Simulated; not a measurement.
# Mg4H7F: levels at named points, part 2 of 3

Aim: the gap, band edges and levels at named points of Mg4H7F.

DFT PBEsol, scalar-relativistic, plane waves, PAW. The steps go on from the part before.

## Step 3: The relaxation

Contents of input.yaml:

```yaml
crystal:
  lattice:
    - [0.0, 4.52776806, -3.02783462]
    - [0.0, -4.52776806, -3.02783462]
    - [-4.52776806, 0.0, 3.02783462]
  atoms:
    - { symbol: Mg, position: [0.5, 0.5, 0.0] }
    - { symbol: Mg, position: [0.0, 0.0, 0.0] }
    - { symbol: Mg, position: [0.25, 0.75, 0.5] }
    - { symbol: Mg, position: [0.75, 0.25, 0.5] }
    - { symbol: F, position: [0.5, 0.194, 0.694] }
    - { symbol: H, position: [0.0, 0.694, 0.694] }
    - { symbol: H, position: [0.556, 0.75, 0.806] }
    - { symbol: H, position: [0.056, 0.25, 0.806] }
    - { symbol: H, position: [0.5, 0.806, 0.306] }
    - { symbol: H, position: [0.0, 0.306, 0.306] }
    - { symbol: H, position: [0.944, 0.75, 0.194] }
    - { symbol: H, position: [0.444, 0.25, 0.194] }
basis:
  ecutwfc: 420
kpoints:
  mp_grid: { grid: [6, 6, 6] }
hamiltonian:
  xc: pbesol
scf:
  occupations: { method: gaussian, width: 0.02 }
output:
  forces: true
  stress: true
  eigenvalues: true
relax:
  adjacent_minimum: "off"
  f_tol: 0.005
  max_steps: 80
  cell: { stress_tol: 0.05 }
```

Run with:

```
$ dft run input.yaml --threads 4 --pin off --max-ram 10240MiB --backend cpu --events-out ev --progress --plain --runs-dir out
```

Log:

```text
Warning: RAYON_NUM_THREADS=4 ignored (pool sized by the plan → 4); use --threads N
Engine: dft, aarch64-unknown-linux-gnu
Pseudopotentials: kind: paw
Pseudopotential: Mg, paw, valence charge 10, recommended cutoff 420 eV (normal), Mg.paw
Pseudopotential: F, paw, valence charge 7, recommended cutoff 420 eV (normal), F.paw
Pseudopotential: H, paw, valence charge 1, recommended cutoff 420 eV (normal), H.paw
Functional definition: PBEsol
  exchange = pbesol_x
  correlation = pbesol_c
Crystal: 12 atoms, lattice volume = 124.145 Å³
Basis set: ecut = 420 eV, 2419 PW (Γ), exchange–correlation on 80×80×80 points (8 copies of the dense FFT grid, shifted against one another)
Bands: 39, of which v1, the nominal top of the filled ones, is band 27 counted from 1 (26 counted from 0)
Symmetry: 4 space group operations
Space group: Imm2 (ITA 44), of the structure as read, at distance tolerance 5.0e-5 Å
k-points: 46 of 216 (time reversal used)
Non-local potential: Mg, projectors of the file, l = 0: 3, l = 1: 2, l = 2: 1
Non-local potential: F, projectors of the file, l = 0: 2, l = 1: 2, l = 2: 1
Non-local potential: H, projectors of the file, l = 0: 2, l = 1: 1
PAW form: soft (Blöchl's): semilocal exchange-correlation on the pseudo side does not see the compensation charge
PAW frozen core: Mg, regenerated for the run's functional, and the local potential with it (the file was generated under x = pbe(κ = 0.804, μ = 0.2195149727645171), c = pbe(β = 0.06672455060314922))
PAW frozen core: F, regenerated for the run's functional, and the local potential with it (the file was generated under x = pbe(κ = 0.804, μ = 0.2195149727645171), c = pbe(β = 0.06672455060314922))
PAW one-centre angular grid: Mg, 110 points (default); XC on 64 Gauss nodes
PAW one-centre angular grid: F, 110 points (default); XC on 64 Gauss nodes
PAW one-centre angular grid: H, 110 points (default); XC on 64 Gauss nodes
Initial density: superposition of atomic densities (neutral atoms: chi_scale 0, normalization atom), corrected by the library's trained network
Initial wavefunctions: pseudopotential atomic-orbital guess
Functional: x = pbesol(κ = 0.804, μ = 0.12345679012345678), c = pbesol(β = 0.046)
SCF iter   1: F=—  HF=-8562.477235 eV  |F-HF|=—  |Δ(HF+E_count)|=         —  Δρ=8.63e-3  dr2=6.41e-2  ethr=1.77e-3  ⟨swp⟩=6.9  Hψ=8761  notcnv=0  defer=58
preconditioner: auto → Resta (q_TF=auto, 2.375 Å⁻¹)  ε∞=2.9  [insulator: Δε(μ)=3.758 eV  Ē_g=10.810 eV  σ=0.020 eV  W_gap=1.00  n_scr=18 (ndim 8)  ℏωp=14.9 eV  f_vac=0.000  D(μ)=0.00/eV (n_scr^D=0)  ε∞_Penn≈2.9]
SCF iter   2: F=—  HF=-8562.458582 eV  |F-HF|=—  |Δ(HF+E_count)|=   1.87e-2  Δρ=3.40e-3  dr2=1.33e-2  ethr=1.19e-4  ⟨swp⟩=2.0  Hψ=2958  notcnv=0  defer=253
SCF iter   3: F=—  HF=-8562.454625 eV  |F-HF|=—  |Δ(HF+E_count)|=   3.96e-3  Δρ=1.59e-3  dr2=2.14e-3  ethr=2.46e-5  ⟨swp⟩=2.0  Hψ=2284  notcnv=0  defer=261
SCF iter   4: F=—  HF=-8562.454082 eV  |F-HF|=—  |Δ(HF+E_count)|=   5.43e-4  Δρ=2.77e-4  dr2=9.08e-5  ethr=3.96e-6  ⟨swp⟩=2.0  Hψ=2122  notcnv=0  defer=261
SCF iter   5: F=—  HF=-8562.454123 eV  |F-HF|=—  |Δ(HF+E_count)|=   4.09e-5  Δρ=5.19e-5  dr2=3.37e-6  ethr=1.68e-7  ⟨swp⟩=2.0  Hψ=2039  notcnv=0  defer=261
SCF iter   6: F=—  HF=-8562.454123 eV  |F-HF|=—  |Δ(HF+E_count)|=   4.00e-7  Δρ=1.07e-5  dr2=1.15e-7  ethr=6.24e-9  ⟨swp⟩=2.3  Hψ=2395  notcnv=0  defer=261
SCF iter   7: F=-8562.454123 eV  HF=-8562.454123 eV  |F-HF|=7.80e-10  |Δ(HF+E_count)|=   8.31e-8  Δρ=1.31e-6  dr2=1.31e-9  ethr=1.85e-10  ⟨swp⟩=10.1  Hψ=8275  notcnv=0
SCF 1 converged in 7 iterations: F = -8562.454123 eV  dr2 = 1.31e-9
relax step   1: F+E_penalty+E_count = -8562.45412321 eV  Δ(F+E_penalty+E_count) = +0.000e0 eV  max|allowed force component| = 2.392e-1 eV/Å  Δτ_max = 0.0000 Å  P = -0.271 GPa  Ω = 124.145 Å³  (7 SCF iters, dr2 threshold 1.00e-7 eV, accepted)
Crystal: 12 atoms, lattice volume = 121.936 Å³
Basis set: ecut = 420 eV, 2371 PW (Γ), exchange–correlation on 80×80×80 points (8 copies of the dense FFT grid, shifted against one another)
Initial density: handed on by an earlier stage of this run
Initial wavefunctions: those handed on with the density
iter 1 solved again at ethr=3.32e-5 eV; its pass at ethr=3.10e-3 eV (dr2=1.79e-2 eV) is discarded
SCF iter   1: F=—  HF=-8562.477316 eV  |F-HF|=—  |Δ(HF+E_count)|=         —  Δρ=4.12e-3  dr2=1.79e-2  ethr=3.32e-5  ⟨swp⟩=2.8  Hψ=8469  notcnv=0
preconditioner: auto → Resta (q_TF=auto, 2.382 Å⁻¹)  ε∞=2.9  [insulator: Δε(μ)=3.869 eV  Ē_g=10.886 eV  σ=0.020 eV  W_gap=1.00  n_scr=18 (ndim 8)  ℏωp=15.0 eV  f_vac=0.000  D(μ)=0.00/eV (n_scr^D=0)  ε∞_Penn≈2.9]
SCF iter   2: F=—  HF=-8562.472611 eV  |F-HF|=—  |Δ(HF+E_count)|=   4.70e-3  Δρ=1.99e-3  dr2=3.74e-3  ethr=3.32e-5  ⟨swp⟩=2.0  Hψ=2836  notcnv=0
SCF iter   3: F=—  HF=-8562.471548 eV  |F-HF|=—  |Δ(HF+E_count)|=   1.06e-3  Δρ=8.04e-4  dr2=7.01e-4  ethr=6.93e-6  ⟨swp⟩=2.0  Hψ=2738  notcnv=0
SCF iter   4: F=—  HF=-8562.471393 eV  |F-HF|=—  |Δ(HF+E_count)|=   1.55e-4  Δρ=1.37e-4  dr2=1.69e-5  ethr=1.30e-6  ⟨swp⟩=2.0  Hψ=2266  notcnv=0
SCF iter   5: F=-8562.471396 eV  HF=-8562.471396 eV  |F-HF|=1.43e-7  |Δ(HF+E_count)|=   3.29e-6  Δρ=1.91e-5  dr2=4.23e-7  ethr=2.22e-9  ⟨swp⟩=5.2  Hψ=8787  notcnv=0
SCF 2 converged in 5 iterations: F = -8562.471396 eV  dr2 = 4.23e-7
relax step   2: F+E_penalty+E_count = -8562.47139645 eV  Δ(F+E_penalty+E_count) = -1.727e-2 eV  max|allowed force component| = 8.392e-2 eV/Å  Δτ_max = 0.0286 Å  P = +0.577 GPa  Ω = 121.936 Å³  energy of the carried Pulay correction = +2.686e-3 eV  (5 SCF iters, dr2 threshold 1.20e-6 eV, accepted)
Crystal: 12 atoms, lattice volume = 122.280 Å³
iter 1 solved again at ethr=2.48e-6 eV; its pass at ethr=3.10e-3 eV (dr2=1.34e-3 eV) is discarded
SCF iter   1: F=—  HF=-8562.477051 eV  |F-HF|=—  |Δ(HF+E_count)|=         —  Δρ=1.16e-3  dr2=1.28e-3  ethr=2.48e-6  ⟨swp⟩=3.0  Hψ=8240  notcnv=0
preconditioner: auto → Resta (q_TF=auto, 2.381 Å⁻¹)  ε∞=2.9  [insulator: Δε(μ)=3.828 eV  Ē_g=10.889 eV  σ=0.020 eV  W_gap=1.00  n_scr=18 (ndim 8)  ℏωp=15.0 eV  f_vac=0.000  D(μ)=0.00/eV (n_scr^D=0)  ε∞_Penn≈2.9]
SCF iter   2: F=—  HF=-8562.476771 eV  |F-HF|=—  |Δ(HF+E_count)|=   2.80e-4  Δρ=6.06e-4  dr2=3.49e-4  ethr=2.38e-6  ⟨swp⟩=1.3  Hψ=1810  notcnv=0
SCF iter   3: F=—  HF=-8562.476715 eV  |F-HF|=—  |Δ(HF+E_count)|=   5.55e-5  Δρ=1.62e-4  dr2=2.34e-5  ethr=6.46e-7  ⟨swp⟩=2.0  Hψ=2284  notcnv=0
SCF iter   4: F=—  HF=-8562.476710 eV  |F-HF|=—  |Δ(HF+E_count)|=   5.78e-6  Δρ=5.05e-5  dr2=2.50e-6  ethr=4.34e-8  ⟨swp⟩=2.0  Hψ=2186  notcnv=0
SCF iter   5: F=-8562.476709 eV  HF=-8562.476709 eV  |F-HF|=1.19e-8  |Δ(HF+E_count)|=   2.47e-7  Δρ=1.18e-5  dr2=1.93e-7  ethr=2.22e-9  ⟨swp⟩=6.0  Hψ=7254  notcnv=0
SCF 3 converged in 5 iterations: F = -8562.476709 eV  dr2 = 1.93e-7
relax step   3: F+E_penalty+E_count = -8562.47670943 eV  Δ(F+E_penalty+E_count) = -5.313e-3 eV  max|allowed force component| = 5.013e-2 eV/Å  Δτ_max = 0.0117 Å  P = +0.263 GPa  Ω = 122.280 Å³  energy of the carried Pulay correction = +2.266e-3 eV  (5 SCF iters, dr2 threshold 1.20e-6 eV, accepted)
Crystal: 12 atoms, lattice volume = 122.787 Å³
iter 1 solved again at ethr=1.47e-6 eV; its pass at ethr=3.10e-3 eV (dr2=7.93e-4 eV) is discarded
SCF iter   1: F=—  HF=-8562.477301 eV  |F-HF|=—  |Δ(HF+E_count)|=         —  Δρ=8.11e-4  dr2=8.44e-4  ethr=1.47e-6  ⟨swp⟩=2.1  Hψ=7339  notcnv=0
preconditioner: auto → Resta (q_TF=auto, 2.379 Å⁻¹)  ε∞=2.9  [insulator: Δε(μ)=3.823 eV  Ē_g=10.855 eV  σ=0.020 eV  W_gap=1.00  n_scr=18 (ndim 8)  ℏωp=15.0 eV  f_vac=0.000  D(μ)=0.00/eV (n_scr^D=0)  ε∞_Penn≈2.9]
SCF iter   2: F=—  HF=-8562.477056 eV  |F-HF|=—  |Δ(HF+E_count)|=   2.45e-4  Δρ=4.19e-4  dr2=1.92e-4  ethr=1.47e-6  ⟨swp⟩=2.0  Hψ=2008  notcnv=0
SCF iter   3: F=—  HF=-8562.477036 eV  |F-HF|=—  |Δ(HF+E_count)|=   1.97e-5  Δρ=1.77e-4  dr2=3.41e-5  ethr=3.56e-7  ⟨swp⟩=2.0  Hψ=2294  notcnv=0
SCF iter   4: F=—  HF=-8562.477028 eV  |F-HF|=—  |Δ(HF+E_count)|=   8.71e-6  Δρ=4.62e-5  dr2=2.92e-6  ethr=6.32e-8  ⟨swp⟩=2.0  Hψ=2159  notcnv=0
SCF iter   5: F=-8562.477028 eV  HF=-8562.477028 eV  |F-HF|=7.85e-9  |Δ(HF+E_count)|=   1.64e-7  Δρ=6.02e-6  dr2=5.22e-8  ethr=6.39e-10  ⟨swp⟩=4.4  Hψ=7538  notcnv=0
SCF 4 converged in 5 iterations: F = -8562.477028 eV  dr2 = 5.22e-8
relax step   4: F+E_penalty+E_count = -8562.47702756 eV  Δ(F+E_penalty+E_count) = -3.181e-4 eV  max|allowed force component| = 6.719e-3 eV/Å  Δτ_max = 0.0046 Å  P = -0.033 GPa  Ω = 122.787 Å³  energy of the carried Pulay correction = +1.647e-3 eV  (5 SCF iters, dr2 threshold 3.45e-7 eV, accepted)
Crystal: 12 atoms, lattice volume = 122.707 Å³
Basis set: ecut = 420 eV, 2379 PW (Γ), exchange–correlation on 80×80×80 points (8 copies of the dense FFT grid, shifted against one another)
iter 1 solved again at ethr=4.44e-8 eV; its pass at ethr=3.10e-3 eV (dr2=2.40e-5 eV) is discarded
SCF iter   1: F=—  HF=-8562.477136 eV  |F-HF|=—  |Δ(HF+E_count)|=         —  Δρ=1.49e-4  dr2=2.54e-5  ethr=4.44e-8  ⟨swp⟩=2.0  Hψ=7222  notcnv=0
preconditioner: auto → Resta (q_TF=auto, 2.379 Å⁻¹)  ε∞=2.9  [insulator: Δε(μ)=3.827 eV  Ē_g=10.850 eV  σ=0.020 eV  W_gap=1.00  n_scr=18 (ndim 8)  ℏωp=15.0 eV  f_vac=0.000  D(μ)=0.00/eV (n_scr^D=0)  ε∞_Penn≈2.9]
SCF iter   2: F=—  HF=-8562.477166 eV  |F-HF|=—  |Δ(HF+E_count)|=   3.03e-5  Δρ=7.72e-5  dr2=5.76e-6  ethr=4.44e-8  ⟨swp⟩=2.0  Hψ=2026  notcnv=0
SCF iter   3: F=—  HF=-8562.477162 eV  |F-HF|=—  |Δ(HF+E_count)|=   4.20e-6  Δρ=3.55e-5  dr2=1.22e-6  ethr=1.07e-8  ⟨swp⟩=2.0  Hψ=2260  notcnv=0
SCF iter   4: F=—  HF=-8562.477162 eV  |F-HF|=—  |Δ(HF+E_count)|=   3.19e-7  Δρ=6.36e-6  dr2=4.99e-8  ethr=2.25e-9  ⟨swp⟩=2.0  Hψ=2190  notcnv=0
SCF iter   5: F=-8562.477162 eV  HF=-8562.477162 eV  |F-HF|=9.64e-11  |Δ(HF+E_count)|=  8.00e-10  Δρ=1.11e-6  dr2=1.32e-9  ethr=1.86e-11  ⟨swp⟩=4.8  Hψ=5426  notcnv=0
SCF 5 converged in 5 iterations: F = -8562.477162 eV  dr2 = 1.32e-9
relax step   5: F+E_penalty+E_count = -8562.47716181 eV  Δ(F+E_penalty+E_count) = -1.343e-4 eV  max|allowed force component| = 1.708e-3 eV/Å  Δτ_max = 0.0010 Å  P = -0.002 GPa  Ω = 122.707 Å³  energy of the carried Pulay correction = +1.744e-3 eV  (5 SCF iters, dr2 threshold 1.00e-8 eV, accepted)
Initial wavefunctions: pseudopotential atomic-orbital guess (no wavefunctions were taken with the density)
iter 1 solved again at ethr=1.10e-8 eV; its pass at ethr=3.10e-3 eV (dr2=5.95e-6 eV) is discarded
SCF iter   1: F=—  HF=-8562.475452 eV  |F-HF|=—  |Δ(HF+E_count)|=         —  Δρ=6.32e-5  dr2=6.41e-7  ethr=1.10e-8  ⟨swp⟩=5.0  Hψ=14363  notcnv=0  defer=1
preconditioner: auto → Resta (q_TF=auto, 2.379 Å⁻¹)  ε∞=2.9  [insulator: Δε(μ)=3.827 eV  Ē_g=10.851 eV  σ=0.020 eV  W_gap=1.00  n_scr=18 (ndim 8)  ℏωp=15.0 eV  f_vac=0.000  D(μ)=0.00/eV (n_scr^D=0)  ε∞_Penn≈2.9]
SCF iter   2: F=—  HF=-8562.475486 eV  |F-HF|=—  |Δ(HF+E_count)|=   3.46e-5  Δρ=2.91e-5  dr2=1.74e-7  ethr=1.19e-9  ⟨swp⟩=2.0  Hψ=2739  notcnv=0  defer=1
SCF iter   3: F=—  HF=-8562.475487 eV  |F-HF|=—  |Δ(HF+E_count)|=   3.20e-7  Δρ=1.15e-5  dr2=1.98e-8  ethr=3.23e-10  ⟨swp⟩=2.0  Hψ=2134  notcnv=0  defer=1
SCF iter   4: F=-8562.475487 eV  HF=-8562.475487 eV  |F-HF|=1.66e-10  |Δ(HF+E_count)|=   5.17e-8  Δρ=4.19e-7  dr2=8.20e-11  ethr=1.00e-12  ⟨swp⟩=4.9  Hψ=7217  notcnv=0
SCF 6 converged in 4 iterations: F = -8562.475487 eV  dr2 = 8.20e-11
relax step   6: F+E_penalty+E_count = -8562.47548677 eV  Δ(F+E_penalty+E_count) = +1.675e-3 eV  max|allowed force component| = 1.650e-3 eV/Å  Δτ_max = 0.0000 Å  P = -0.022 GPa  Ω = 122.707 Å³  stress off target by 2.69e-2 GPa  SCF on the basis re-selected at this cell (its energy is not comparable with the rows above)  (4 SCF iters)
basis re-selected at this cell: Δ(F+E_penalty+E_count) = +1.675e-3 eV, ΔP = -0.020 GPa vs the last step (what re-selecting the basis moved, of the pressure what is left beyond the Pulay correction that the steps carried, after the strain that the cell walked since its last selection, with what the two solves' SCF thresholds leave and, on support functions, any second-order correction that the steps lacked; it is no measure of the basis error at this ecutwfc). This SCF's stress stands 2.69e-2 GPa from its target on what of the cell is left free (relax.cell.stress_tol is 5.00e-2 GPa) and its largest allowed force component is 1.65e-3 eV/Å (relax.f_tol is 5.00e-3 eV/Å): within both
SCF converged after 4 iterations
Free energy (F): -8562.475487 eV
Harris-Foulkes:  -8562.475487 eV  (|F-HF|=1.66e-10)
Internal energy: -8562.475487 eV  (E = F + TS)
E sigma→0 (E₀):  -8562.475487 eV
Fermi energy:    4.199451 eV
--- Per-component energies (eV) ---
  E_band       = -1529.328943
  E_kinetic    = 607.943293
  E_local      = -7578.576850  (includes V_loc(G=0)·N_el)
  E_nonlocal   = 466.682580
  E_hartree    = 2741.885848
  E_xc         = -257.094185
  E_vxc        = -333.350642  (∫ρ·V_xc dr)
  E_paw        = -1321.299758  (= ΣΔE_a)
  E_vpaw       = -175.792076  (= ΣTr[D̂ρ^β])
  E_aug_tail   = -0.006937  (compensation charges beyond the density's cutoff)
  E_ewald      = -3222.287370
  E_core_change = 0.277892  (= ΣΔE_core)
  E_smearing   = -0.000000  (= −TS)
  E_closure    = 0.000000  (closes the sum)
  Σ components = -8562.475487   (vs F -8562.475487, Δ=0.00e0)
--- Forces (eV/Å), atoms counted from 1 ---
  atom   1  Mg     0.00015130     0.00015130     0.00000000
  atom   2  Mg     0.00038506     0.00038506     0.00000000
  atom   3  Mg     0.00136786     0.00136786    -0.00013673
  atom   4  Mg     0.00136786     0.00136786     0.00013673
  atom   5  F     -0.00165036    -0.00165036     0.00000000
  atom   6  H     -0.00045844    -0.00045844     0.00000000
  atom   7  H     -0.00046799    -0.00040697    -0.00033206
  atom   8  H     -0.00046799    -0.00040697     0.00033206
  atom   9  H      0.00024830     0.00024830     0.00000000
  atom  10  H      0.00033659     0.00033659     0.00000000
  atom  11  H     -0.00040697    -0.00046799    -0.00033206
  atom  12  H     -0.00040697    -0.00046799     0.00033206
  max |Σ_I F_I| component: 1.74e-6 eV/Å
--- Stress (GPa, compression-positive) ---
       -0.022437       0.004464       0.000000
        0.004464      -0.022437       0.000000
        0.000000       0.000000      -0.019725
  P = ⅓ Tr σ = -0.0215 GPa (-0.215 kbar)
--- Band table (eV; the first three rows and the last of 46) ---
  k-point 0: bands = ["-70.9396", "-70.9245", "-70.9221", "-70.8700", "-37.8950", "-37.8902", "-37.8838", "-37.8783", "-37.8775", "-37.8775", "-37.8615", "-37.8587", "-37.8500", "-37.8269", "-37.8133", "-37.8056", "-20.5626", "-3.7337", "-3.0741", "-2.6167", "-1.9028", "0.4161", "0.7114", "0.9086", "1.1221", "1.3952", "2.0275", "6.1131", "6.3568", "6.4587", "7.7977", "7.9772", "8.0208", "11.4899", "12.3574", "12.7730", "13.5633", "14.0472", "14.1985"]
  k-point 1: bands = ["-70.9396", "-70.9245", "-70.9221", "-70.8700", "-37.8951", "-37.8901", "-37.8835", "-37.8790", "-37.8778", "-37.8769", "-37.8616", "-37.8586", "-37.8500", "-37.8269", "-37.8133", "-37.8056", "-20.5622", "-3.6963", "-2.9749", "-2.6453", "-1.8946", "0.1975", "0.3461", "0.8555", "1.1290", "1.4311", "2.1732", "6.2844", "6.4350", "7.0801", "7.7321", "8.3455", "8.5284", "10.7091", "11.5720", "13.6411", "13.7021", "14.3088", "14.3844"]
  k-point 2: bands = ["-70.9396", "-70.9245", "-70.9221", "-70.8700", "-37.8951", "-37.8900", "-37.8827", "-37.8797", "-37.8785", "-37.8763", "-37.8616", "-37.8583", "-37.8500", "-37.8271", "-37.8134", "-37.8056", "-20.5614", "-3.6278", "-2.7006", "-2.6750", "-1.8811", "-0.7243", "0.2186", "0.7496", "1.3444", "1.4954", "2.1001", "6.5214", "7.2537", "7.6724", "8.0395", "9.2315", "9.5272", "9.9411", "11.8039", "11.9176", "12.9460", "13.7100", "14.1089"]
  k-point 45: bands = ["-70.9396", "-70.9245", "-70.9221", "-70.8700", "-37.8952", "-37.8904", "-37.8844", "-37.8783", "-37.8773", "-37.8770", "-37.8617", "-37.8585", "-37.8499", "-37.8267", "-37.8132", "-37.8056", "-20.5600", "-3.4287", "-2.9051", "-2.2877", "-1.2552", "-0.9220", "-0.2787", "-0.0884", "0.3942", "1.1972", "2.2858", "7.8399", "8.6015", "8.9046", "9.4556", "10.1027", "10.8601", "11.1090", "11.3487", "11.4856", "12.2691", "12.3988", "12.8375"]
--- Relaxed structure (5 steps of the walk, 5 accepted, 1 SCFs on fresh bases) ---
  F+E_penalty+E_count = -8562.47548677 eV   max|allowed force component| = 1.650e-3 eV/Å   (the final SCF, on the basis selected at the relaxed cell)
  cell:  # Å, volume = 122.7065 Å³
    - [0.023538063410628845, 4.507492279570576, -3.0198090511542723]
    - [-0.023538063410628845, -4.507492279570576, -3.0198090511542723]
    - [-4.507492279570576, -0.023538063410628845, 3.0198090511542723]
  atoms:
    - { symbol: Mg, position: [0.49999999999999994, 0.5052126733049866, 0.005212673304986758] }
    - { symbol: Mg, position: [-1.4898573541693996e-19, -0.001854120197100852, -0.0018541201971008522] }
    - { symbol: Mg, position: [0.24781938242367857, 0.7450230453357634, 0.49720366291208473] }
    - { symbol: Mg, position: [0.7521806175763214, 0.24938428048840608, 0.49720366291208473] }
    - { symbol: F, position: [0.5, 0.19729363412781814, 0.6972936341278181] }
    - { symbol: H, position: [2.9735740396296394e-20, 0.6944117223520472, 0.6944117223520472] }
    - { symbol: H, position: [0.554130158288599, 0.750748032304007, 0.805610239377631] }
    - { symbol: H, position: [0.05486220707362399, 0.251480081089032, 0.805610239377631] }
    - { symbol: H, position: [0.49999999999999994, 0.8035292316590221, 0.30352923165902207] }
    - { symbol: H, position: [1.5881951042178612e-19, 0.3025433061429793, 0.30254330614297936] }
    - { symbol: H, position: [0.945137792926376, 0.750748032304007, 0.19661787401540803] }
    - { symbol: H, position: [0.445869841711401, 0.25148008108903197, 0.19661787401540803] }
```

Run time: 24 s. Hardware: 4 threads of Arm Neoverse V2, shared host; peak memory 0.51 GiB.

The steps of the relaxation:

```
step  energy from step 1 (eV/cell)  largest force component (eV/Å)  pressure (GPa)  volume (Å³)
   1                        0.0000                          0.2392           -0.27       124.15
   2                       -0.0173                          0.0839            0.58       121.94
   3                       -0.0226                          0.0501            0.26       122.28
   4                       -0.0229                          0.0067           -0.03       122.79
   5                       -0.0230                          0.0017            0.00       122.71
   6                       -0.0214                          0.0016           -0.02       122.71
```

Step 1 is the start. Step 6 repeats the geometry before it on a plane-wave basis chosen anew for that cell, so its energy need not be comparable with the rows above.

Lengths and angles in the start's conventional setting:

|  | before | after | change |
| --- | --- | --- | --- |
| a (Å) | 6.056 | 6.040 | -0.3 % |
| b (Å) | 6.403 | 6.341 | -1.0 % |
| c (Å) | 6.403 | 6.408 | +0.1 % |
| volume (Å³/atom) | 10.35 | 10.23 | -1.2 % |
| shortest distance (Å) | 1.958 | 1.912 | -2.4 % |
| space group (0.01 Å) | Imm2 | Imm2 | same |

Forces and stress were held to the start's 4 operations: a distortion of lower symmetry was not tested.

## Step 4: Band edges over the whole zone

Contents of input.yaml:

```yaml
crystal:
  lattice:
    - [0.0235380634, 4.5074922796, -3.0198090512]
    - [-0.0235380634, -4.5074922796, -3.0198090512]
    - [-4.5074922796, -0.0235380634, 3.0198090512]
  atoms:
    - { symbol: Mg, position: [0.5, 0.5052126733, 0.0052126733] }
    - { symbol: Mg, position: [0.0, -0.0018541202, -0.0018541202] }
    - { symbol: Mg, position: [0.2478193824, 0.7450230453, 0.4972036629] }
    - { symbol: Mg, position: [0.7521806176, 0.2493842805, 0.4972036629] }
    - { symbol: F, position: [0.5, 0.1972936341, 0.6972936341] }
    - { symbol: H, position: [0.0, 0.6944117224, 0.6944117224] }
    - { symbol: H, position: [0.5541301583, 0.7507480323, 0.8056102394] }
    - { symbol: H, position: [0.0548622071, 0.2514800811, 0.8056102394] }
    - { symbol: H, position: [0.5, 0.8035292317, 0.3035292317] }
    - { symbol: H, position: [0.0, 0.3025433061, 0.3025433061] }
    - { symbol: H, position: [0.9451377929, 0.7507480323, 0.196617874] }
    - { symbol: H, position: [0.4458698417, 0.2514800811, 0.196617874] }
basis:
  ecutwfc: 420
kpoints:
  mp_grid: { grid: [6, 6, 6] }
  band_path: { path: [VBM, CBM], npoints: 2 }
hamiltonian:
  xc: pbesol
scf:
  occupations: { method: gaussian, width: 0.02 }
output:
  forces: true
  stress: true
  eigenvalues: true
```

Run with:

```
$ dft run input.yaml --threads 4 --pin off --max-ram 10240MiB --backend cpu --events-out ev --progress --plain --runs-dir out
```

Log, shortened:

```text
Warning: RAYON_NUM_THREADS=4 ignored (pool sized by the plan → 4); use --threads N
[...]
Pseudopotentials: kind: paw
Pseudopotential: Mg, paw, valence charge 10, recommended cutoff 420 eV (normal), Mg.paw
Pseudopotential: F, paw, valence charge 7, recommended cutoff 420 eV (normal), F.paw
Pseudopotential: H, paw, valence charge 1, recommended cutoff 420 eV (normal), H.paw
Functional definition: PBEsol
[...]
Crystal: 12 atoms, lattice volume = 122.707 Å³
[...]
  atom   5  F     -0.00163695    -0.00163695    -0.00000000
  atom   6  H     -0.00044139    -0.00044139    -0.00000000
  atom   7  H     -0.00047423    -0.00040603    -0.00034343
  atom   8  H     -0.00047423    -0.00040603     0.00034343
[...]
--- Stress (GPa, compression-positive) ---
       -0.022503       0.004420       0.000000
        0.004420      -0.022503       0.000000
        0.000000       0.000000      -0.019766
  P = ⅓ Tr σ = -0.0216 GPa (-0.216 kbar)
--- Band table (eV; the first three rows and the last of 46) ---
[...]
```

It took 17 s on 4 threads of Arm Neoverse V2, shared host; peak memory 0.49 GiB.

(Part 2 of 3 ends here.)
